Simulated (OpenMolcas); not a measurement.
# Rh²⁺ among point charges: CASSCF levels and susceptibility

How does a field of 6 point charges split the states of Rh²⁺, and what χT follows?

Program: OpenMolcas 26.06. Level of theory: state-averaged CASSCF, spin-orbit coupling by RASSI with atomic mean-field integrals. These are calculated values, not measurements, unless marked.

1 further run of the same task is left out (it didn't finish).

### 1 What is computed

- Species: Rh²⁺ (rhodium, Z = 45, 43 electrons)
- Basis: ANO-RCC-VTZP [7s6p4d2f1g], 68 functions
- Scalar Hamiltonian: DKH2, point nucleus
- Inactive shells: 1s 2s 2p 3s 3p 3d 4s 4p
- Active space: 7 electrons in 5 orbitals (4d)
- Some configurations of this space: 4d7
- Orbitals: optimised for each spin and parity, averaged over all roots

Outer shells as boxes (Hund's rule):

4d7
```
4d [↑↓][↑↓][↑ ][↑ ][↑ ]
```

The ion sits among 6 point charges of -1.5 e arranged as a tetragonal octahedron (D4h), 2.1 Å from the ion, with the axial distance 1.911 Å. The active orbitals were held to one l.

Each step is its own input file, run in one work folder so that later steps find the files of earlier ones. Labels, J, g values, rates, χT and fits are worked out afterwards by a script from the matrices that RASSI stores. The input lists half of the charges; inversion (Group=XYZ) makes the rest.

### 2 One- and two-electron integrals

a.inp

```
&GATEWAY
Coord
1

Rh 0.0 0.0 0.0
Basis=ANO-RCC-VTZP
Group=XYZ
NoMove
AngMom=0.0 0.0 0.0
AMFI
XField
3 Angstrom 0
2.100000 0.000000 0.000000 -1.500000
0.000000 2.100000 0.000000 -1.500000
0.000000 0.000000 1.911000 -1.500000
&SEWARD
```

Standard output:

```text
Basis set label: RH.ANO-RCC...7S6P4D2F1G.

      Electronic valence basis set:
      ------------------
      Associated Effective Charge  45.000000 au
      Associated Actual Charge     45.000000 au
      Nuclear Model: Point charge

      Shell  nPrim  nBasis  Cartesian Spherical Contaminant
         s      21       7        X
         p      18       6        X
         d      13       4                 X
         f       6       2                 X
         g       4       1                 X
                  Relativistic Douglas-Kroll-Hess integrals:
                    - DKH order of Hamiltonian: 2
                    - DKH order of Properties : 0
                  Atomic mean-field integrals
```

### 3 CASSCF: quartets of even parity, 10 roots

a.inp

```
&RASSCF
FileOrb=start.orb
Symmetry=1
Spin=4
nActEl=7 0 0
Inactive=9 9
Ras2=5 0
CIRoot=10 10 1
SDav=10
CIMx=300
Iter=120 100
PrWF=0.3
OrbListing=Nothing
MaxOrb=0
SupSym
1
20 4 5 6 7 8 10 11 12 13 14 18 19 20 21 22 23 24 25 26 27
0
>>> COPY $Project.JobIph JOB001
```

start.orb holds the contracted functions of the basis, ordered by shell, or the orbitals of the step before.

Standard output, cut to the lines that bear on the results:

```text
[...]
      Number of active orbitals                  5
[...]
      Spin quantum number                      1.5
[...]
      Active orbitals                            5   0
[...]
      Number of CSFs                            10
      Number of root(s) required                10
[...]
      Convergence after  8 iterations
[...]
      Natural orbitals and occupation numbers for root  1
      sym 1:   1.930881   1.930881   1.069119   1.000000   1.069119
      Natural orbitals and occupation numbers for root  2
      sym 1:   1.930881   1.069119   1.930881   1.069119   1.000000
      Natural orbitals and occupation numbers for root  3
      sym 1:   1.843253   1.843253   1.156747   1.000000   1.156747
::    RASSCF root number  1 Total energy:  -4784.35759518
::    RASSCF root number  2 Total energy:  -4784.35759518
::    RASSCF root number  3 Total energy:  -4784.34983775
[...]
::    RASSCF root number  7 Total energy:  -4784.28602880
::    RASSCF root number  8 Total energy:  -4784.28330529
::    RASSCF root number  9 Total energy:  -4784.25573706
::    RASSCF root number 10 Total energy:  -4784.25573706
```

### 4 Reference wave functions, doublets of even parity, 40 roots

a.inp

```
&RASSCF
FileOrb=start.orb
Symmetry=1
Spin=2
nActEl=7 0 0
Inactive=9 9
Ras2=5 0
CIRoot=40 40 1
SDav=40
CIMx=300
Iter=120 100
PrWF=0.3
OrbListing=Nothing
MaxOrb=0
SupSym
1
20 4 5 6 7 8 10 11 12 13 14 18 19 20 21 22 23 24 25 26 27
0
>>> COPY $Project.JobIph JOB002
```

Standard output, cut to the lines that bear on the results:

```text
[...]
      Number of active orbitals                  5
[...]
      Spin quantum number                      0.5
[...]
      Active orbitals                            5   0
[...]
      Number of CSFs                            40
      Number of root(s) required                40
[...]
      Convergence after  7 iterations
[...]
      Natural orbitals and occupation numbers for root  1
      sym 1:   1.954454   1.965524   0.106903   1.965524   1.007596
      Natural orbitals and occupation numbers for root  2
      sym 1:   1.974790   1.902858   1.013591   1.902858   0.205903
      Natural orbitals and occupation numbers for root  3
      sym 1:   1.044763   1.937882   0.218535   1.937882   1.860938
::    RASSCF root number  1 Total energy:  -4784.31681581
::    RASSCF root number  2 Total energy:  -4784.29769823
::    RASSCF root number  3 Total energy:  -4784.28969390
[...]
::    RASSCF root number 27 Total energy:  -4784.21225294
::    RASSCF root number 28 Total energy:  -4784.21225294
::    RASSCF root number 29 Total energy:  -4784.18541862
::    RASSCF root number 30 Total energy:  -4784.18541862
```

### 5 State interaction with spin-orbit coupling

a.inp

```
&RASSI
NrOfJobIphs=2 10 40
1 2 3 4 5 6 7 8 9 10
1 2 3 4 5 6 7 8 9 10 11 12 13 14 15 16 17 18 19 20 21 22 23 24 25 26 27
28 29 30 31 32 33 34 35 36 37 38 39 40
IphNames
JOB001
JOB002
EJob
SpinOrbit
DIPRint=1.0
SOCoupling=1000.0
Subsets=2
Property=9
'ANGMOM' 1 'ANGMOM' 2 'ANGMOM' 3 'MLTPL  1' 1 'MLTPL  1' 2 'MLTPL  1' 3
'AMFI' 1 'AMFI' 2 'AMFI' 3
SOProperty=3
'ANGMOM' 1 'ANGMOM' 2 'ANGMOM' 3
```

Standard output:

```text
SPIN-FREE ENERGIES:
  (Shifted by EMIN (a.u.) =      -4784.3575951832)

 SF State       Relative EMIN(au)   Rel lowest level(eV)    D:o, cm**(-1)      L_eff

     1             0.0000000000        0.0000000000              0.0000         2.9
     2             0.0000000000        0.0000000000              0.0000         2.9
     3             0.0077574363        0.2110905947           1702.5605         3.0
     4             0.0312565945        0.8505352652           6860.0296         3.0
     5             0.0312565945        0.8505352652           6860.0296         3.0
     6             0.0389212639        1.0591015457           8542.2301         3.0
    11             0.0407793759        1.1096633480           8950.0385         4.0
    12             0.0598969526        1.6298791124          13145.8616         4.0
    13             0.0679012857        1.8476881125          14902.6097         3.9
    14             0.0693566538        1.8872906949          15222.0260         4.4
    15             0.0693566538        1.8872906949          15222.0260         4.4
     7             0.0715663789        1.9474203774          15707.0046         3.0
     8             0.0742898902        2.0215308951          16304.7463         1.0
    16             0.0801754630        2.1816854912          17596.4802         3.7
    17             0.0801754630        2.1816854912          17596.4802         3.7
    18             0.0819026396        2.2286843606          17975.5516         4.3
    19             0.0890375020        2.4228338581          19541.4729         3.2
    20             0.0890375020        2.4228338581          19541.4729         3.2
    21             0.0974165972        2.6508406533          21380.4718         4.0
    22             0.0978653224        2.6630510866          21478.9555         3.8
     9             0.1018581277        2.7717008541          22355.2750         1.2
    10             0.1018581277        2.7717008541          22355.2750         1.2
    23             0.1099199787        2.9910749975          24124.6468         4.4
    24             0.1099199787        2.9910749975          24124.6468         4.4
    25             0.1128058925        3.0696047122          24758.0317         4.7
    26             0.1141274396        3.1055658405          25048.0777         3.9
    27             0.1150090427        3.1295554841          25241.5673         4.0
    28             0.1186488786        3.2286004636          26040.4189         4.0
    29             0.1186488786        3.2286004636          26040.4189         4.0
    30             0.1250498656        3.4027801924          27445.2732         4.1
    31             0.1265401759        3.4433336010          27772.3584         2.6
    32             0.1335048256        3.6328513748          29300.9224         3.2
    33             0.1335048256        3.6328513748          29300.9224         3.2
    34             0.1348842517        3.6703874718          29603.6714         4.0
    35             0.1418465207        3.8598404624          31131.7128         3.4
    36             0.1431536290        3.8954086923          31418.5900         3.6
    37             0.1453422402        3.9549638348          31898.9346         4.5
    38             0.1453422402        3.9549638348          31898.9346         4.5
    39             0.1721765669        4.6851630641          37788.3885         2.9
    40             0.1721765669        4.6851630641          37788.3885         2.9
Eigenvalues of complex Hamiltonian:
   -----------------------------------
  (Shifted by EMIN (a.u.) =      -4784.3575951832)

 SO State       Relative EMIN(au)   Rel lowest level(eV)    D:o, cm**(-1)     J-value

     1            -0.0069672764        0.0000000000              0.0000         2.4
     2            -0.0069672764        0.0000000000              0.0000         2.4
     3            -0.0037297133        0.0880985807            710.5630         2.9
     4            -0.0037297133        0.0880985807            710.5630         2.9
     5            -0.0018162657        0.1401661406           1130.5162         3.3
     6            -0.0018162657        0.1401661406           1130.5162         3.3
     7             0.0021056651        0.2468873163           1991.2805         2.6
     8             0.0021056651        0.2468873163           1991.2805         2.6
     9             0.0056930668        0.3445054879           2778.6241         3.4
    10             0.0056930668        0.3445054879           2778.6241         3.4
    11             0.0077358035        0.4000911856           3226.9530         2.9
    12             0.0077358035        0.4000911856           3226.9530         2.9
    13             0.0293727582        0.9888627172           7975.7157         3.0
    14             0.0293727582        0.9888627172           7975.7157         3.0
    15             0.0300998956        1.0086491340           8135.3039         3.0
    16             0.0300998956        1.0086491340           8135.3039         3.0
    17             0.0316796281        1.0516358448           8482.0151         2.6
    18             0.0316796281        1.0516358448           8482.0151         2.6
    19             0.0319614358        1.0593042239           8543.8648         2.3
    20             0.0319614358        1.0593042239           8543.8648         2.3
    21             0.0369360191        1.1946695320           9635.6596         2.4
    22             0.0369360191        1.1946695320           9635.6596         2.4
    23             0.0392545221        1.2577592119          10144.5122         2.5
    24             0.0392545221        1.2577592119          10144.5122         2.5
    25             0.0404670777        1.2907545312          10410.6374         3.6
    26             0.0404670777        1.2907545312          10410.6374         3.6
    27             0.0587597350        1.7885230943          14425.4116         3.1
    28             0.0587597350        1.7885230943          14425.4116         3.1
    29             0.0651105909        1.9613386857          15819.2633         4.0
    30             0.0651105909        1.9613386857          15819.2633         4.0
    31             0.0692949749        2.0752015766          16737.6295         3.0
    32             0.0692949749        2.0752015766          16737.6295         3.0
    33             0.0693363639        2.0763278279          16746.7133         3.7
    34             0.0693363639        2.0763278279          16746.7133         3.7
    35             0.0712109969        2.1273391908          17158.1477         2.5
    36             0.0712109969        2.1273391908          17158.1477         2.5
    37             0.0712887633        2.1294553216          17175.2155         2.6
    38             0.0712887633        2.1294553216          17175.2155         2.6
    39             0.0719501599        2.1474528410          17320.3752         2.6
    40             0.0719501599        2.1474528410          17320.3752         2.6
    41             0.0725099220        2.1626847434          17443.2288         2.3
Weights of the five most important spin-orbit-free states for each spin-orbit state.

 SO State  Total energy (au)           Spin-free states, spin, and weights
 -------------------------------------------------------------------------------------------------------
    1        -0.006967       1 1.5  0.4663    2 1.5  0.4663    3 1.5  0.0450    5 1.5  0.0066    4 1.5  0.0066
    2        -0.006967       2 1.5  0.4663    1 1.5  0.4663    3 1.5  0.0450    5 1.5  0.0066    4 1.5  0.0066
    3        -0.003730       2 1.5  0.4502    1 1.5  0.4502    3 1.5  0.0751    6 1.5  0.0106    5 1.5  0.0030
    4        -0.003730       2 1.5  0.4502    1 1.5  0.4502    3 1.5  0.0751    6 1.5  0.0106    5 1.5  0.0030
    5        -0.001816       1 1.5  0.4069    2 1.5  0.4069    3 1.5  0.1266    6 1.5  0.0221   11 0.5  0.0155
    6        -0.001816       1 1.5  0.4069    2 1.5  0.4069    3 1.5  0.1266    6 1.5  0.0221   11 0.5  0.0155
    7         0.002106       1 1.5  0.4505    2 1.5  0.4505    3 1.5  0.0382   11 0.5  0.0181    4 1.5  0.0161
    8         0.002106       1 1.5  0.4505    2 1.5  0.4505    3 1.5  0.0382   11 0.5  0.0181    4 1.5  0.0161
    9         0.005693       3 1.5  0.7840    2 1.5  0.0543    1 1.5  0.0543    4 1.5  0.0427    5 1.5  0.0427
   10         0.005693       3 1.5  0.7840    2 1.5  0.0543    1 1.5  0.0543    4 1.5  0.0427    5 1.5  0.0427
   11         0.007736       3 1.5  0.7901    1 1.5  0.0884    2 1.5  0.0884    4 1.5  0.0119    5 1.5  0.0119
   12         0.007736       3 1.5  0.7901    1 1.5  0.0884    2 1.5  0.0884    5 1.5  0.0119    4 1.5  0.0119
```

These steps took 9.2 s in all on 1 thread, shared host.

Spin-free states, with their symmetry labels:

| state | degeneracy | E (cm-1) | free-ion L (%) |
| --- | --- | --- | --- |
| 4E | 2 | 0 | F (96) |
| 4A2 | 1 | 1703 | F (100) |
| 4E | 2 | 6860 | F (97) |
| 4B2 | 1 | 8542 | F (100) |
| 2B1 | 1 | 8950 | G (50) |
| 2A1 | 1 | 13146 | G (56) |
| 2B2 | 1 | 14903 | G (63) |
| 2E | 2 | 15222 | G (58) |
| 4B1 | 1 | 15707 | F (100) |
| 4A2 | 1 | 16305 | P (100) |
| 2E | 2 | 17596 | G (77) |
| 2A2 | 1 | 17976 | G (64) |
| 2E | 2 | 19541 | P (49) |
| 2A1 | 1 | 21380 | G (99) |
| 2A2 | 1 | 21479 | H (57) |
| 4E | 2 | 22355 | P (93) |
| 2E | 2 | 24125 | H (68) |
| 2B2 | 1 | 24758 | H (71) |
| 2B1 | 1 | 25048 | H (52) |
| 2A2 | 1 | 25242 | H (56) |
| 2E | 2 | 26040 | H (50) |
| 2A1 | 1 | 27445 | H (61) |
| 2B2 | 1 | 27772 | D (73) |
| 2E | 2 | 29301 | D (55) |

With spin-orbit coupling:

```
E (cm-1)  Degeneracy  Label  2S+1               g
     0.0           2   E1/2     4  1.63 1.63 9.36
   710.6           2   E1/2     4  0.36 0.36 3.87
    1131           2   E3/2     4  0.00 3.06 3.06
    1991           2   E3/2     4  2.59 2.59 3.35
    2779           2   E1/2     4  1.00 3.91 3.91
    3227           2   E3/2     4  0.12 0.12 4.06
    7976           2   E3/2     4  0.96 3.49 3.49
    8135           2   E1/2     4  0.13 3.79 3.79
    8482           2   E3/2     4  1.70 3.11 3.11
    8544           2   E1/2     4  2.67 2.67 3.30
    9636           2   E1/2     4  0.03 0.03 7.25
   10145           2   E3/2     4  2.45 3.06 3.06
   10411           2   E3/2     2  2.10 2.10 3.27
   14425           2   E1/2     2  1.14 2.65 2.65
   15819           2   E3/2     2  1.74 1.93 1.93
   16738           2   E3/2     2  0.02 0.02 2.60
   16747           2   E1/2     2  0.02 0.02 3.51
   17158           2   E1/2     4  0.36 0.36 3.21
   17175           2   E3/2     4  0.40 2.17 2.17
   17320           2   E3/2     4  1.20 1.67 1.67
   17443           2   E1/2     4  0.52 2.94 2.94
   18944           2   E1/2     2  1.04 1.73 1.73
   19544           2   E1/2     2  0.90 1.17 1.17
   19883           2   E3/2     2  0.37 0.37 1.71
```

The table of states holds 24 of 37 computed; the rest, higher up, is left out. Principal g values are given for doublets only; a zero marks a field direction without first-order Zeeman splitting.

Powder χT (cm³ K/mol): 2.91 at 2 K, 2.92 at 5 K, 2.93 at 10 K, 2.96 at 20 K, 3.05 at 50 K, 3.20 at 100 K, 3.34 at 150 K, 3.47 at 200 K, 3.59 at 250 K, 3.68 at 300 K.

### 6 Results

| quantity | value |
| --- | --- |
| method | CASSCF |
| spin-free ground state | 4E, 2-fold in its orbital part |
| first state of the same spin within the active space | 4A2 at 1700 cm⁻¹ |
| lowest level | 2-fold E1/2, g = 1.63, 1.63, 9.36 |
| next level | 710.6 cm⁻¹ |
| χT at 300 K | 3.68 cm³ K/mol |
| effective moment at 300 K | 5.43 μB |

The spin-free ground state (4E) comes to 96 % from free-ion F terms and keeps the highest spin of the shell. χT at 300 K is 3.68, against 1.88 cm³ K/mol for the spin alone, so orbital moment adds to it. An active space of the d shell alone favours high spin; real ions in strong fields can be low spin. The field of point charges can differ much from that of real complexes. With metal d orbitals alone active, the gaps between spin states are rough; where two lie within a few thousand cm-1, their order is open. This is an electrostatic model: the charges have no orbitals.
